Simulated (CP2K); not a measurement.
# AM1 run of SnH2BrO2 (SMILES [OH][Sn]([OH])[Br]), part 2 of 2

CP2K 2026.2. The steps go on from the part before.

**3. The distorted shape**

molecule.inp

```
&GLOBAL
 PROJECT_NAME molecule
 RUN_TYPE ENERGY
 PRINT_LEVEL MEDIUM
&END GLOBAL

&FORCE_EVAL
 METHOD QUICKSTEP
 &DFT
  CHARGE 0
  MULTIPLICITY 2
  UKS T
  &QS
   METHOD AM1
   EPS_DEFAULT 1.0E-10
   &SE
    &COULOMB
     CUTOFF [angstrom] 50
     RC_RANGE [angstrom] 0
    &END COULOMB
    &EXCHANGE
     CUTOFF [angstrom] 50
     RC_RANGE [angstrom] 0
    &END EXCHANGE
   &END SE
  &END QS
  &POISSON
   PERIODIC NONE
   POISSON_SOLVER ANALYTIC
  &END POISSON
  &SCF
   SCF_GUESS ATOMIC
   EPS_SCF 1.0E-06
   MAX_SCF 80
   ADDED_MOS 4
   &DIAGONALIZATION
    ALGORITHM STANDARD
   &END DIAGONALIZATION
   &MIXING
    METHOD DIRECT_P_MIXING
    ALPHA 0.4
   &END MIXING
  &END SCF
  &PRINT
   &MOMENTS
    PERIODIC F
    REFERENCE COM
    MAX_MOMENT 1
   &END MOMENTS
   &MO ON
    ENERGIES T
    OCCUPATION_NUMBERS T
    NDIGITS 6
    &EACH
     QS_SCF 0
    &END EACH
    ADD_LAST NUMERIC
   &END MO
   &HIRSHFELD OFF
   &END HIRSHFELD
  &END PRINT
 &END DFT
 &SUBSYS
  &CELL
   ABC [angstrom] 19.6 19.7 18.9
   PERIODIC NONE
  &END CELL
  &COORD
   SCALED T
   O    0.51840260   0.56205561   0.45689024
   Sn   0.52946628   0.45706327   0.45655209
   O    0.56880582   0.44016175   0.55575622
   Br   0.40693372   0.40533916   0.45627627
   H    0.49471531   0.59466084   0.42353653
   H    0.59306628   0.48180495   0.57646347
  &END COORD
 &END SUBSYS
&END FORCE_EVAL
```

Run with:

```bash
OMP_NUM_THREADS=1 cp2k.psmp -i molecule.inp > molecule.out 2>&1
```

The log of the run:

```text
CP2K| version string:                                       CP2K version 2026.2
 CP2K| Input file name                                              molecule.inp

 GLOBAL| Basis set file name                                           BASIS_SET
 GLOBAL| Potential file name                                           POTENTIAL
 GLOBAL| Coordinate file name                                      __STD_INPUT__
 GLOBAL| Method name                                                        CP2K
 GLOBAL| Project name                                                   molecule
 GLOBAL| Run type                                                         ENERGY
 GLOBAL| FFT library                                                       FFTW3
 GLOBAL| Diagonalization library                                       ScaLAPACK
 GLOBAL| Global print level                                               MEDIUM
 GLOBAL| Total number of message passing processes                             1
 GLOBAL| Number of threads for this process                                    1
 GLOBAL| CPU model name                                                  UNKNOWN

 CELL| Volume [angstrom^3]:                                          7297.668000
 CELL| Vector a [angstrom]:      19.600     0.000     0.000   |a| =    19.600000
 CELL| Vector b [angstrom]:       0.000    19.700     0.000   |b| =    19.700000
 CELL| Vector c [angstrom]:       0.000     0.000    18.900   |c| =    18.900000
 CELL| Angle (b,c), alpha [degree]:                                    90.000000
 CELL| Angle (a,c), beta  [degree]:                                    90.000000
 CELL| Angle (a,b), gamma [degree]:                                    90.000000
 CELL| Numerically orthorhombic:                                             YES
 CELL| Periodicity                                                          NONE

 GENERATE|  Preliminary Number of Bonds generated:                             0
 GENERATE|  Achieved consistency in connectivity generation.

                                   2008 - 2015

 SEMIEMPIRICAL|                             Coulomb Integral cutoff/taper values
 SEMIEMPIRICAL| Cutoff [a.u.]                                             94.486
 SEMIEMPIRICAL| Taper  [a.u.]                                             94.486
 SEMIEMPIRICAL| Range  [a.u.]                                              0.000

 SEMIEMPIRICAL|                            Exchange Integral cutoff/taper values
 SEMIEMPIRICAL| Cutoff [a.u.]                                             94.486
 SEMIEMPIRICAL| Taper  [a.u.]                                             94.486
 SEMIEMPIRICAL| Range  [a.u.]                                              0.000

 ATOMIC KIND INFORMATION

  1. Atomic kind: O                                     Number of atoms:       2

     Orbital Basis Set                                             Oxygen_STO-6G

       Number of orbital shell sets:                                           2
       Number of orbital shells:                                               2
       Number of primitive Cartesian functions:                               12
       Number of Cartesian basis functions:                                    4
       Number of spherical basis functions:                                    4
       Norm type:                                                              2

     AE Potential information for                                         Oxygen
       Gaussian exponent of the core charge distribution:               3.753049
       Electronic configuration (s p d ...):                       2   4   0   0

  2. Atomic kind: Sn                                    Number of atoms:       1

     Orbital Basis Set                                                Tin_STO-6G

       Number of orbital shell sets:                                           2
       Number of orbital shells:                                               2
       Number of primitive Cartesian functions:                               12
       Number of Cartesian basis functions:                                    4
       Number of spherical basis functions:                                    4
       Norm type:                                                              2

     AE Potential information for                                            Tin
       Gaussian exponent of the core charge distribution:               1.005986
       Electronic configuration (s p d ...):                       2   2   0   0

  3. Atomic kind: Br                                    Number of atoms:       1

     Orbital Basis Set                                            Bromine_STO-6G

       Number of orbital shell sets:                                           2
       Number of orbital shells:                                               2
       Number of primitive Cartesian functions:                               12
       Number of Cartesian basis functions:                                    4
       Number of spherical basis functions:                                    4
       Norm type:                                                              2

     AE Potential information for                                        Bromine
       Gaussian exponent of the core charge distribution:               1.538935
       Electronic configuration (s p d ...):                       2   5   0   0

  4. Atomic kind: H                                     Number of atoms:       2

     Orbital Basis Set                                           Hydrogen_STO-6G

       Number of orbital shell sets:                                           1
       Number of orbital shells:                                               1
       Number of primitive Cartesian functions:                                6
       Number of Cartesian basis functions:                                    1
       Number of spherical basis functions:                                    1
       Norm type:                                                              2

     AE Potential information for                                       Hydrogen
       Gaussian exponent of the core charge distribution:              12.500000
       Electronic configuration (s p d ...):                       1   0   0   0

 MOLECULE KIND INFORMATION

 All atoms are their own molecule, skipping detailed information

 TOTAL NUMBERS AND MAXIMUM NUMBERS

  Total number of            - Atomic kinds:                                   4
                             - Atoms:                                          6
                             - Shell sets:                                    10
                             - Shells:                                        10
                             - Primitive Cartesian functions:                 60
                             - Cartesian basis functions:                     18
                             - Spherical basis functions:                     18

  Maximum angular momentum of the orbital basis functions:                     1

 MODULE QUICKSTEP: ATOMIC COORDINATES IN ANGSTROM

   Atom Kind Element         X             Y             Z       Z(eff)     Mass
      1    1 O     8     10.160691     11.072496      8.635226   6.0000  15.9994
      2    2 Sn   50     10.377539      9.004146      8.628835   4.0000 118.7100
      3    1 O     8     11.148594      8.671186     10.503793   6.0000  15.9994
      4    3 Br   35      7.975901      7.985181      8.623622   7.0000  79.9040
      5    4 H     1      9.696420     11.714819      8.004840   1.0000   1.0079
      6    4 H     1     11.624099      9.491558     10.895160   1.0000   1.0079

 SCF PARAMETERS         Density guess:                                    ATOMIC
                        --------------------------------------------------------
                        max_scf:                                              80
                        max_scf_history:                                       0
                        max_diis:                                              4
                        --------------------------------------------------------
                        eps_scf:                                        1.00E-06
                        eps_scf_history:                                0.00E+00
                        eps_diis:                                       1.00E-01
                        eps_eigval:                                     1.00E-05
                        --------------------------------------------------------
                        level_shift [a.u.]:                             0.000000
                        added MOs                                         4    4
                        --------------------------------------------------------
                        Mixing method:                           DIRECT_P_MIXING
                        --------------------------------------------------------
                        No outer SCF

 PW_GRID| Information for grid number                                          1
 PW_GRID| Cutoff [a.u.]                                                      1.0
 PW_GRID| spherical cutoff:                                                   NO
 PW_GRID|   Bounds   1             -9       8                Points:          18
 PW_GRID|   Bounds   2             -9       8                Points:          18
 PW_GRID|   Bounds   3             -9       8                Points:          18
 PW_GRID| Volume element (a.u.^3)   8.444         Volume (a.u.^3)     49247.1053
 PW_GRID| Grid span                                                    FULLSPACE

 POISSON| Solver                                                        ANALYTIC
 POISSON| Periodicity                                                       NONE

 Extrapolation method: initial_guess

 Spin 1

 Number of electrons:                                                         13
 Number of occupied orbitals:                                                 13
 Number of molecular orbitals:                                                17

 Spin 2

 Number of electrons:                                                         12
 Number of occupied orbitals:                                                 12
 Number of molecular orbitals:                                                16

 Number of orbital functions:                                                 18
 Number of independent orbital functions:                                     18

 SCF WAVEFUNCTION OPTIMIZATION

  Step     Update method      Time    Convergence         Total energy    Change
  ------------------------------------------------------------------------------
     1 P_Mix/Diag. 0.40E+00    0.0     0.47269282       -36.8792108256 -3.69E+01
     2 P_Mix/Diag. 0.40E+00    0.0     0.26399813       -38.1681284270 -1.29E+00
     3 P_Mix/Diag. 0.40E+00    0.0     0.14629947       -39.0563589416 -8.88E-01
     4 P_Mix/Diag. 0.40E+00    0.0     0.09192438       -39.6413393273 -5.85E-01
     5 DIIS/Diag.  0.78E-02    0.0     0.15642056       -40.0155279646 -3.74E-01
     6 P_Mix/Diag. 0.40E+00    0.0     0.00752534       -40.6270949173 -6.12E-01
     7 DIIS/Diag.  0.76E-03    0.0     0.00737595       -40.6272179165 -1.23E-04
     8 DIIS/Diag.  0.17E-02    0.0     0.00343599       -40.6275198081 -3.02E-04
     9 DIIS/Diag.  0.18E-02    0.0     0.00110061       -40.6274625205  5.73E-05
    10 DIIS/Diag.  0.20E-02    0.0     0.00211703       -40.6274509849  1.15E-05
    11 DIIS/Diag.  0.19E-02    0.0     0.02220662       -40.6274974566 -4.65E-05
    12 DIIS/Diag.  0.52E-03    0.0     0.00416028       -40.6277329288 -2.35E-04
    13 DIIS/Diag.  0.23E-03    0.0     0.00329192       -40.6277450068 -1.21E-05
    14 DIIS/Diag.  0.73E-04    0.0     0.00086774       -40.6277493931 -4.39E-06
    15 DIIS/Diag.  0.22E-04    0.0     0.00042475       -40.6277498288 -4.36E-07
    16 DIIS/Diag.  0.16E-04    0.0     0.00010395       -40.6277499179 -8.92E-08
    17 DIIS/Diag.  0.11E-04    0.0     0.00010252       -40.6277499360 -1.80E-08
    18 DIIS/Diag.  0.31E-05    0.0     0.00002048       -40.6277499471 -1.11E-08
    19 DIIS/Diag.  0.17E-05    0.0     0.00001107       -40.6277499480 -8.52E-10
    20 DIIS/Diag.  0.78E-06    0.0     0.00000552       -40.6277499483 -2.70E-10
    21 DIIS/Diag.  0.52E-06    0.0     0.00000292       -40.6277499483 -8.09E-11
    22 DIIS/Diag.  0.41E-06    0.0     0.00000212       -40.6277499483 -1.42E-11
    23 DIIS/Diag.  0.33E-06    0.0     0.00000065       -40.6277499484 -6.56E-12

  *** SCF run converged in    23 steps ***

  Core-core repulsion energy [eV]:                           1168.76011445520840
  Core Hamiltonian energy [eV]:                             -1874.44594213443861
  Two-electron integral energy [eV]:                         -799.70294278717631
  Electronic energy [eV]:                                   -2274.29741352802694

  Total energy [eV]:                                        -1105.53729907281854

  Atomic reference energy [eV]:                              1101.96945885319042
  Heat of formation [kcal/mol]:                               -82.27635656004691

 MO| ALPHA EIGENVALUES AND OCCUPATION NUMBERS
 MO|
 MO|  Index      Eigenvalue [a.u.]        Eigenvalue [eV]             Occupation
 MO|      1              -1.276315             -34.730295               1.000000
 MO|      2              -1.262609             -34.357325               1.000000
 MO|      3              -1.100569             -29.948013               1.000000
 MO|      4              -0.640894             -17.439612               1.000000
 MO|      5              -0.620839             -16.893895               1.000000
 MO|      6              -0.538862             -14.663182               1.000000
 MO|      7              -0.495692             -13.488453               1.000000
 MO|      8              -0.476971             -12.979038               1.000000
 MO|      9              -0.453156             -12.331013               1.000000
 MO|     10              -0.438923             -11.943696               1.000000
 MO|     11              -0.399495             -10.870812               1.000000
 MO|     12              -0.397377             -10.813173               1.000000
 MO|     13              -0.372713             -10.142043               1.000000
 MO|     14              -0.026651              -0.725203               0.000000
 MO|     15               0.000900               0.024500               0.000000
 MO|     16               0.008584               0.233581               0.000000
 MO|     17               0.187005               5.088678               0.000000
 MO| Sum:                                                              13.000000
 MO| E(Fermi):           -0.372713 a.u.        -10.142043 eV
 MO| Band gap:            0.346063 a.u.          9.416840 eV

 MO| BETA EIGENVALUES AND OCCUPATION NUMBERS
 MO|
 MO|  Index      Eigenvalue [a.u.]        Eigenvalue [eV]             Occupation
 MO|      1              -1.253288             -34.103693               1.000000
 MO|      2              -1.241974             -33.795825               1.000000
 MO|      3              -1.078907             -29.358543               1.000000
 MO|      4              -0.629900             -17.140449               1.000000
 MO|      5              -0.614064             -16.709540               1.000000
 MO|      6              -0.509764             -13.871385               1.000000
 MO|      7              -0.462668             -12.589847               1.000000
 MO|      8              -0.452119             -12.302772               1.000000
 MO|      9              -0.430725             -11.720634               1.000000
 MO|     10              -0.411222             -11.189927               1.000000
 MO|     11              -0.391003             -10.639721               1.000000
 MO|     12              -0.387178             -10.535640               1.000000
 MO|     13              -0.106304              -2.892686               0.000000
 MO|     14              -0.005475              -0.148979               0.000000
 MO|     15               0.024544               0.667872               0.000000
 MO|     16               0.041170               1.120302               0.000000
 MO| Sum:                                                              12.000000
 MO| E(Fermi):           -0.387178 a.u.        -10.535640 eV
 MO| Band gap:            0.280873 a.u.          7.642954 eV

 POPULATION ANALYSIS

 # Atom  Element  Kind  Atomic population (alpha,beta)   Net charge  Spin moment
      1     O        1           3.412681     3.249426    -0.662108     0.163255
      3     O        1           3.374977     3.189821    -0.564798     0.185156
      2     Sn       2           1.658690     1.254502     1.086808     0.404188
      4     Br       3           3.793654     3.530645    -0.324299     0.263009
      5     H        4           0.374899     0.383834     0.241267    -0.008935
      6     H        4           0.385098     0.391772     0.223130    -0.006674
 # Total charge and spin        13.000000    12.000000     0.000000

 SE_DIPOLE| Dipole type                                             non-periodic
 SE_DIPOLE| Moment [a.u.]          -1.15923545      -0.41107562       1.14432537
 SE_DIPOLE| Moment [Debye]         -2.94648233      -1.04484990       2.90858468
 SE_DIPOLE| Derivative [a.u.]       0.00000000       0.00000000       0.00000000

 ENERGY| Total FORCE_EVAL ( QS ) energy [hartree]            -40.627749948352992

 MEMORY| Estimated peak process memory [MiB]                                 138

 -------------------------------------------------------------------------------
 ----                             MULTIGRID INFO                            ----
 -------------------------------------------------------------------------------
 total grid count     :          1806              cutoff [a.u.]            1.00

 -------------------------------------------------------------------------------
 -                                                                             -
 -                                T I M I N G                                  -
 -                                                                             -
 -------------------------------------------------------------------------------
 SUBROUTINE                       CALLS  ASD         SELF TIME        TOTAL TIME
                                MAXIMUM       AVERAGE  MAXIMUM  AVERAGE  MAXIMUM
 CP2K                                 1  1.0    0.004    0.004    0.083    0.083
 qs_energies                          1  2.0    0.000    0.000    0.073    0.073
 scf_env_do_scf                       1  3.0    0.000    0.000    0.071    0.071
 scf_env_do_scf_inner_loop           23  4.0    0.001    0.001    0.071    0.071
 qs_scf_new_mos                      23  5.0    0.000    0.000    0.052    0.052
 calculate_dm_sparse                 46  6.0    0.000    0.000    0.035    0.035
 cp_dbcsr_plus_fm_fm_t               46  7.0    0.000    0.000    0.035    0.035
 dbcsr_multiply_generic              46  8.0    0.001    0.001    0.026    0.026
 qs_ks_update_qs_env                 23  5.0    0.000    0.000    0.014    0.014
 make_m2s                            92  9.0    0.001    0.001    0.014    0.014
 rebuild_ks_matrix                   23  6.0    0.000    0.000    0.014    0.014
 build_se_fock_matrix                23  7.0    0.000    0.000    0.013    0.013
 build_fock_matrix_coulomb           23  8.0    0.002    0.002    0.011    0.011
 dbcsr_finalize                     801 10.2    0.002    0.002    0.009    0.009
 dbcsr_complete_redistribute        138  8.3    0.003    0.003    0.007    0.007
 -------------------------------------------------------------------------------

 -------------------------------------------------------------------------------
```

It took 0.48 s on 1 thread of Arm Neoverse N1, shared host; peak memory 0.14 GiB.

**4. Results**

This closing draws on all 2 parts.

At AM1:

| quantity | value |
| --- | --- |
| first shape: total energy | -40.63767 Eh |
| first shape: dipole moment | 4.05 D |
| first shape: HOMO energy (highest over α and β) | -10.26 eV |
| first shape: LUMO energy (lowest over α and β) | -3.01 eV |
| first shape: heat of formation | -88.5 kcal/mol |
| distorted shape: total energy | -40.62775 Eh |
| distorted shape: dipole moment | 4.27 D |
| distorted shape: HOMO energy (highest over α and β) | -10.14 eV |
| distorted shape: LUMO energy (lowest over α and β) | -2.89 eV |
| distorted shape: heat of formation | -82.3 kcal/mol |
| energy change with the atoms displaced | 0.270 eV |

In words: With the atoms displaced the energy rises by 0.27 eV (6.2 kcal/mol). The first shape isn't relaxed at this level, so the change isn't measured from a minimum.
